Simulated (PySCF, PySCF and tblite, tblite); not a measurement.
# C₆H₁₀GeO: a path driven as a shift of bonds, and NMR exchange, part 2 of 2

PySCF and tblite. Atoms count from 0. Earlier steps stand in the parts before.

## Step 9: Shieldings, saddle of leg 1: PBE0/pcSseg-1

What the job is given:

```
{"job": {"kind": "nmr", "xc": "PBE0", "basis": "pcSseg-1", "pop": false}, "charge": 0, "multiplicity": 1}
C      2.897405     0.643759     0.120061
O      2.021365    -0.191667     0.833338
C      0.805646    -0.421976     0.263178
C      0.302270     0.068634    -0.941995
C     -0.997204    -0.424553    -1.109009
Ge    -2.341300     0.656285     0.306192
C     -1.286614    -1.270552     0.056959
C     -0.144171    -1.244813     0.866727
H      3.803023     0.715585     0.720503
H      3.144254     0.221319    -0.860020
H      2.472613     1.644333    -0.018059
H      0.809382     0.707994    -1.641135
H     -1.518850    -0.490176    -2.049491
H     -1.389765     1.482192     1.105669
H     -3.054119     1.535825    -0.709393
H     -3.478582     0.182960     1.194003
H     -2.038513    -2.042292     0.071481
H     -0.006842    -1.772856     1.790990
```

What it wrote:

```text
coarse grid: 68400 points
cycle   1  E = -2385.8156508453  dE =  6.713e-01  |g| = 1.011e+00  |ddm| = 4.025e+00
cycle   2  E = -2385.7139157019  dE =  1.017e-01  |g| = 1.189e+00  |ddm| = 1.695e+00
cycle   3  E = -2385.9153361243  dE = -2.014e-01  |g| = 1.954e-01  |ddm| = 1.269e+00
cycle   4  E = -2385.9230079261  dE = -7.672e-03  |g| = 8.327e-02  |ddm| = 3.021e-01
cycle   5  E = -2385.9245063217  dE = -1.498e-03  |g| = 1.651e-02  |ddm| = 9.778e-02
cycle   6  E = -2385.9245752739  dE = -6.895e-05  |g| = 4.806e-03  |ddm| = 2.063e-02
cycle   7  E = -2385.9245795088  dE = -4.235e-06  |g| = 1.449e-03  |ddm| = 5.368e-03
final grid: 145216 points
cycle   8  E = -2385.9245700441  dE =  6.363e-07  |g| = 2.277e-03  |ddm| = 5.227e-03
cycle   9  E = -2385.9245678406  dE =  2.204e-06  |g| = 3.773e-03  |ddm| = 6.176e-03
cycle  10  E = -2385.9245713277  dE = -3.487e-06  |g| = 2.579e-04  |ddm| = 3.819e-03
cycle  11  E = -2385.9245713439  dE = -1.617e-08  |g| = 5.163e-05  |ddm| = 2.907e-04
cycle  12  E = -2385.9245713445  dE = -5.803e-10  |g| = 1.106e-05  |ddm| = 6.833e-05
converged SCF energy = -2385.9245713445

GIAO shielding tensors (ppm)
atom      isotropic    diamagn.    paramagn.     s11        s22        s33       span
  0 C      129.225     244.250    -115.025    101.772    105.658    180.247     78.475
  1 O      239.016     394.939    -155.923    120.991    287.368    308.688    187.697
  2 C       13.228     252.924    -239.696    -50.471      2.086     88.070    138.541
  3 C       79.901     254.651    -174.751     10.647     57.246    171.809    161.162
  4 C       91.365     253.033    -161.669     18.723     91.649    163.722    144.998
  5 Ge    1455.569    2755.157   -1299.588   1147.139   1550.248   1669.321    522.182
  6 C       93.201     255.856    -162.655     20.358     94.653    164.591    144.233
  7 C       72.484     249.989    -177.505      8.035     50.015    159.401    151.366
  8 H       27.527      27.010       0.517     23.054     25.895     33.632     10.578
  9 H       27.903      28.414      -0.511     24.510     25.473     33.727      9.217
 10 H       28.058      29.470      -1.413     24.715     26.071     33.386      8.671
 11 H       25.605      33.182      -7.577     21.996     26.201     28.617      6.621
 12 H       26.065      32.727      -6.662     22.133     26.280     29.783      7.649
 13 H       30.469      28.471       1.998     22.187     28.346     40.873     18.686
 14 H       26.167      28.818      -2.651     19.008     21.479     38.014     19.006
 15 H       26.246      28.650      -2.404     19.107     21.482     38.149     19.042
 16 H       26.006      32.903      -6.897     22.181     25.857     29.981      7.800
 17 H       25.359      31.843      -6.484     21.977     26.527     27.573      5.596
```

Wall time 36 s (1 thread of Arm Neoverse V1, shared host); peak memory 1 GiB.

This run: HOMO -6.22 eV, LUMO -0.13 eV; dipole 1.31 D.

## Step 10: Shieldings, end: PBE0/pcSseg-1

What the job is given:

```
{"job": {"kind": "nmr", "xc": "PBE0", "basis": "pcSseg-1", "pop": false}, "charge": 0, "multiplicity": 1}
C      3.058226     0.465148     0.148111
O      2.035786    -0.161382     0.882968
C      0.835803    -0.320939     0.259126
C      0.492776     0.066514    -1.087250
C     -0.784712    -0.284532    -1.329836
Ge    -2.683389     0.464272     0.586036
C     -1.372782    -0.871453    -0.109645
C     -0.239471    -0.905583     0.839182
H      3.921885     0.502888     0.810520
H      3.317790    -0.106502    -0.749461
H      2.780266     1.484665    -0.140579
H      1.159219     0.545339    -1.782518
H     -1.324733    -0.160871    -2.252145
H     -2.013679     1.781340     0.786860
H     -3.826641     0.647581    -0.370420
H     -3.258879     0.007260     1.891801
H     -1.891988    -1.818171    -0.252329
H     -0.282737    -1.330935     1.823992
```

What it wrote:

```text
coarse grid: 68400 points
cycle   1  E = -2385.8415924579  dE =  6.037e-01  |g| = 9.964e-01  |ddm| = 4.017e+00
cycle   2  E = -2385.7872645845  dE =  5.433e-02  |g| = 1.093e+00  |ddm| = 1.452e+00
cycle   3  E = -2385.9395285782  dE = -1.523e-01  |g| = 1.409e-01  |ddm| = 9.522e-01
cycle   4  E = -2385.9424086567  dE = -2.880e-03  |g| = 6.438e-02  |ddm| = 1.486e-01
cycle   5  E = -2385.9430689204  dE = -6.603e-04  |g| = 1.153e-02  |ddm| = 5.873e-02
cycle   6  E = -2385.9430957604  dE = -2.684e-05  |g| = 4.849e-03  |ddm| = 1.437e-02
cycle   7  E = -2385.9431012896  dE = -5.529e-06  |g| = 1.134e-03  |ddm| = 5.500e-03
final grid: 145216 points
cycle   8  E = -2385.9430503269  dE =  5.159e-07  |g| = 1.886e-03  |ddm| = 3.915e-03
cycle   9  E = -2385.9430482470  dE =  2.080e-06  |g| = 3.407e-03  |ddm| = 5.285e-03
cycle  10  E = -2385.9430512538  dE = -3.007e-06  |g| = 2.105e-04  |ddm| = 3.318e-03
cycle  11  E = -2385.9430512641  dE = -1.031e-08  |g| = 3.936e-05  |ddm| = 2.326e-04
cycle  12  E = -2385.9430512643  dE = -2.610e-10  |g| = 8.586e-06  |ddm| = 3.980e-05
converged SCF energy = -2385.9430512643

GIAO shielding tensors (ppm)
atom      isotropic    diamagn.    paramagn.     s11        s22        s33       span
  0 C      129.046     244.038    -114.992    102.810    104.549    179.780     76.970
  1 O      247.890     395.763    -147.873    137.113    301.441    305.116    168.003
  2 C       18.521     254.695    -236.174    -59.772     33.925     81.410    141.181
  3 C       61.190     256.606    -195.417    -36.555     62.045    158.079    194.634
  4 C       43.351     255.161    -211.810    -60.861     30.892    160.021    220.881
  5 Ge    1528.455    2755.196   -1226.741   1403.305   1502.632   1679.428    276.122
  6 C      142.789     253.047    -110.257    120.595    149.392    158.382     37.787
  7 C       72.534     253.698    -181.165     -0.293     62.960    154.934    155.228
  8 H       27.619      27.115       0.504     23.344     25.870     33.642     10.298
  9 H       27.851      28.442      -0.591     24.482     25.416     33.654      9.172
 10 H       27.970      29.447      -1.477     24.665     25.708     33.538      8.872
 11 H       25.057      33.000      -7.943     22.487     24.243     28.441      5.954
 12 H       24.885      32.677      -7.792     22.894     24.276     27.484      4.590
 13 H       29.224      28.911       0.313     21.863     25.930     39.879     18.016
 14 H       27.522      28.990      -1.468     20.554     22.311     39.700     19.146
 15 H       27.626      29.045      -1.419     20.754     22.559     39.566     18.813
 16 H       28.070      30.863      -2.793     24.012     24.867     35.332     11.320
 17 H       25.889      33.337      -7.448     22.936     26.359     28.371      5.436
```

It took 37 s on 1 thread of Arm Neoverse V1, shared host; peak memory 1 GiB.

In short: HOMO -5.90 eV, LUMO -0.56 eV; dipole 1.44 D.

## Step 11: Barriers, rates and exchange

What the job is given:

```
{"job": {"smiles": "COC1=C[CH]([GeH3])C=C1", "charge": 0, "mult": 1, "motion": "shift", "what": "ring whizzing, 1,2-shift on cyclopentadiene", "atoms": [5, 4, 6], "drives": [{"terms": [["d", [5, 4], 1], ["d", [5, 6], -1]], "neg": true, "n": 14}], "study": "path", "level": {"kind": "nmr", "xc": "PBE0", "basis": "pcSseg-1"}, "fields": [60, 400, 900], "first": 3, "seed": 938, "kind": "path"}, "charge": 0, "multiplicity": 1}
C      2.891467     0.692935     0.026247
O      2.176400    -0.324576     0.680770
C      0.897627    -0.513987     0.265337
C      0.184967     0.112920    -0.698044
C     -1.186515    -0.450600    -0.714418
Ge    -2.414587     0.948883     0.002717
C     -1.129119    -1.533226     0.291682
C      0.079690    -1.533087     0.878945
H      3.875960     0.721784     0.489998
H      2.996702     0.479584    -1.042860
H      2.399190     1.663959     0.148522
H      0.506063     0.890495    -1.366868
H     -1.547741    -0.755794    -1.696332
H     -1.952968     1.393560     1.349090
H     -2.441320     2.139845    -0.909317
H     -3.821205     0.440067     0.114996
H     -1.953106    -2.192366     0.500963
H      0.429735    -2.174079     1.666915
```

What it wrote:

```text
stationary points (kcal/mol above the start)
  n  kind          group   xTB      DFT    lowest mode
  0  minimum      C1       0.00     0.00      61.4
  1  saddle       C1      10.69    14.57    -304.4
  2  minimum      C1       1.56     3.08      52.9

GFN2-xTB energies: T/K, barrier G, reaction G (kcal/mol), k forward, k back (1/s)
 150.00     9.98     1.47    0.00895       1.26
 200.00    10.09     1.47       39.5    1.6e+03
 250.00    10.21     1.47   6.25e+03    1.2e+05
 298.15    10.33     1.47   1.68e+05      2e+06
 350.00    10.46     1.47   2.14e+06   1.77e+07
 400.00    10.60     1.47   1.35e+07   8.58e+07
 500.00    10.89     1.48   1.81e+08   7.99e+08

PBE0/pcSseg-1 + D3(BJ) energies: T/K, barrier G, reaction G (kcal/mol), k forward, k back (1/s)
 150.00    13.86     2.99      2e-08   0.000453
 200.00    13.97     2.99    0.00228       4.18
 250.00    14.08     2.99       2.54   1.03e+03
 298.15    14.20     2.99        241   3.71e+04
 350.00    14.34     2.99    8.1e+03   5.93e+05
 400.00    14.48     2.99   1.02e+05   4.39e+06
 500.00    14.77     2.99   3.65e+06   7.41e+07
```

Barriers by level (kcal/mol; entropies in cal/(mol K)). Zero-point and thermal terms come from xTB in every row. ΔG‡ leaves symmetry out; the rate counts one path; effective ΔG‡, where given, is the barrier that would give that rate by Eyring's equation alone:

| level | ΔE‡ | with zero-point | ΔH‡ | ΔS‡ | ΔG‡ (298 K) | ΔE of reaction | k at 298 K (1/s) | effective ΔG‡ |
| --- | --- | --- | --- | --- | --- | --- | --- | --- |
| GFN2-xTB | 10.69 | 9.78 | 9.38 | -3.2 | 10.33 | 1.56 | 1.7e+05 | 10.33 |
| PBE0/pcSseg-1 + D3(BJ) | 14.57 | 13.66 | 13.26 | -3.2 | 14.20 | 3.08 | 2.4e+02 | 14.20 |

Sites that the driver pairs across this motion, and where their lines would merge (no couplings; faster rotations or exchange between molecules can average them sooner):

| nucleus | sites: shielding (ppm) | proton frequency (MHz) | spread (Hz) | coalescence (K) | lines at 298 K |
| --- | --- | --- | --- | --- | --- |
| 13C | C4: 143.5; C4 (end): 43.4 | 900 | 22669 | not given | – |
| 13C | C6: 43.6; C6 (end): 142.8 | 900 | 22457 | not given | – |
| 13C | C3: 81.3; C3 (end): 61.2 | 900 | 4560 | not given | – |
| 13C | C7: 53.0; C7 (end): 72.5 | 900 | 4421 | not given | – |
| 1H | H12: 28.15; H12 (end): 24.89 | 900 | 2942 | not given | – |
| 1H | H16: 24.91; H16 (end): 28.07 | 900 | 2844 | not given | – |
| 17O | O1: 231.4; O1 (end): 247.9 | 900 | 2007 | not given | – |
| 1H | H11: 26.39; H11 (end): 25.06 | 900 | 1198 | not given | – |

A dash: the driver gave no coalescence for this row (it judged the minor form too scarce).

Rows that set an atom against itself at the end compare its shielding in the two forms.

Lines of quadrupolar nuclei are broad, so their coalescence could hardly be seen.

## Step 12: What came out

This closing draws on all 2 parts.

```
                        quantity                               value
barrier (PBE0/pcSseg-1 + D3(BJ))  ΔE‡ 14.6, ΔG‡(298 K) 14.2 kcal/mol
              barrier (GFN2-xTB)                   ΔE‡ 10.7 kcal/mol
                   rate at 298 K                         2.4e+02 s⁻¹
                 end of the path         3.1 kcal/mol from the start
```

DFT puts the top 14.6 kcal/mol above the start (xTB: 10.7); the rate from the DFT barrier is 2.4e+02 s⁻¹ at 298 K. An error of 1.4 kcal/mol changes that rate tenfold.
